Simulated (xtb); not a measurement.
# GFN1-xTB run of CH4BNO (SMILES OB1CN1)

We compute a structure relaxation of CH4BNO. 

The results are computed with xtb 6.7.1.

4 further runs of the same task are left out: 4 set aside as unsound or not needed.

**1. The molecule**

CH4BNO: 8 atoms, total charge 0, spin state singlet. SMILES: `OB1CN1`. Geometry: relaxed at GFN2-xTB. This is one conformer, not always the lowest. The run starts from this shape.

Bond lengths: O1–B2 1.338 Å, B2–C3 1.551 Å, B2–N4 1.354 Å, C3–N4 1.476 Å, O1–H5 0.956 Å, C3–H6 1.088 Å, C3–H7 1.089 Å, N4–H8 0.999 Å. Some angles: O1–B2–C3 155.9°, O1–B2–N4 143.5°, C3–B2–N4 60.6°, B2–C3–N4 53.1°, B2–N4–C3 66.3°, B2–O1–H5 115.7°, B2–C3–H6 123.0°, B2–C3–H7 123.7°, N4–C3–H6 115.6°, N4–C3–H7 115.1°.

**2. A geometry optimisation at GFN1-xTB**

File geom.xyz:

```xyz
8
start
O     -1.27462000     0.92708000    -1.15550000
B     -0.44936000     0.21549000    -0.37893000
C      0.74223000    -0.01078000     0.58828000
N     -0.18580000    -1.03464000     0.07074000
H     -1.10383000     1.86683000    -1.19109000
H      1.77306000    -0.09539000     0.24931000
H      0.68918000     0.16105000     1.66193000
H     -0.19087000    -2.02965000     0.15525000
```

Run with:

```
xtb geom.xyz --opt vtight --gfn 1 > xtb.out 2> xtb.err
```

The program printed:

```text
* xtb version 6.7.1
[...]
          :  # basis functions                  24          :
[...]
          :  # electrons                        22          :
[...]
          :  Hamiltonian                  GFN1-xTB          :
[...]
          :  net charge                          0          :
          :  unpaired electrons                  0          :
[...]
   *** convergence criteria satisfied after 10 iterations ***
[...]
   *** GEOMETRY OPTIMIZATION CONVERGED AFTER 17 ITERATIONS ***
[...]
   *** convergence criteria satisfied after 3 iterations ***
[...]
         ::                     SUMMARY                     ::
         :::::::::::::::::::::::::::::::::::::::::::::::::::::
         :: total energy             -13.585673071427 Eh    ::
         :: gradient norm              0.000187390654 Eh/a0 ::
         :: HOMO-LUMO gap              5.887313982289 eV    ::
         ::.................................................::
         :: SCC energy               -13.734204819671 Eh    ::
         :: -> electrostatic           0.055672960090 Eh    ::
         :: repulsion energy           0.150217109265 Eh    ::
         :: dispersion energy         -0.001685361021 Eh    ::
         :: halogen bond corr.         0.000000000000 Eh    ::
         :: add. restraining           0.000000000000 Eh    ::
         :: total charge              -0.000000000000 e     ::
         :::::::::::::::::::::::::::::::::::::::::::::::::::::
[...]
        11        2.0000           -0.3907471             -10.6328 (HOMO)
        12                         -0.1743923              -4.7455 (LUMO)
[...]
     #   Z sym  total        # sym  WBO       # sym  WBO       # sym  WBO
 ---------------------------------------------------------------------------
     1   8 O    2.107 --     2 B    1.148     5 H    0.858
     2   5 B    3.342 --     4 N    1.232     1 O    1.148     3 C    0.924
     3   6 C    3.858 --     7 H    0.980     6 H    0.978     2 B    0.924
                             4 N    0.914
     4   7 N    3.165 --     2 B    1.232     3 C    0.914     8 H    0.914
     5   1 H    0.889 --     1 O    0.858
     6   1 H    1.006 --     3 C    0.978
     7   1 H    1.017 --     3 C    0.980
     8   1 H    0.955 --     4 N    0.914
 ---------------------------------------------------------------------------
[...]
          | TOTAL ENERGY              -13.585673071427 Eh   |
          | GRADIENT NORM               0.000187390654 Eh/α |
          | HOMO-LUMO GAP               5.887313982289 eV   |
           -------------------------------------------------
[...]
```

Standard error:

```text
normal termination of xtb
```

Run time: 0.12 s. Hardware: 1 thread of Intel Xeon at 2.70GHz, shared host.

The path in brief:

```csv
step,energy from the first frame kept (eV)
0,0.0000
1,-0.0087
2,-0.0125
3,-0.0140
4,-0.0164
5,-0.0182
6,-0.0219
7,-0.0247
8,-0.0212
9,-0.0309
10,-0.0324
11,-0.0334
12,-0.0336
13,-0.0338
14,-0.0338
15,-0.0338
16,-0.0338
```

After the run. Bond lengths: O1–B2 1.345 Å, B2–C3 1.530 Å, B2–N4 1.382 Å, C3–N4 1.507 Å, O1–H5 0.959 Å, C3–H6 1.090 Å, C3–H7 1.088 Å, N4–H8 1.001 Å. Some angles: O1–B2–C3 155.1°, O1–B2–N4 142.5°, C3–B2–N4 62.1°, B2–C3–N4 54.1°, B2–N4–C3 63.8°, B2–O1–H5 116.6°, B2–C3–H6 121.0°, B2–C3–H7 125.0°, N4–C3–H6 115.0°, N4–C3–H7 112.9°.

**3. Outcome**

At GFN1-xTB:

| quantity | value |
| --- | --- |
| total energy at the end | -13.58567 Eh |
| dipole moment | 2.14 D |
| HOMO energy | -10.63 eV |
| LUMO energy | -4.75 eV |
| HOMO–LUMO gap | 5.89 eV |
| dispersion energy | -4.42 kJ/mol |

In words: At the final geometry: Bond lengths: O1–B2 1.345 Å, B2–C3 1.530 Å, B2–N4 1.382 Å, C3–N4 1.507 Å, O1–H5 0.959 Å, C3–H6 1.090 Å, C3–H7 1.088 Å, N4–H8 1.001 Å. Some angles: O1–B2–C3 155.1°, O1–B2–N4 142.5°, C3–B2–N4 62.1°, B2–C3–N4 54.1°, B2–N4–C3 63.8°, B2–O1–H5 116.6°, B2–C3–H6 121.0°, B2–C3–H7 125.0°, N4–C3–H6 115.0°, N4–C3–H7 112.9°. The optimisation took 17 steps and changed the energy by -0.034 eV. Mulliken charges run from -0.55 on O1 to +0.47 on B2.
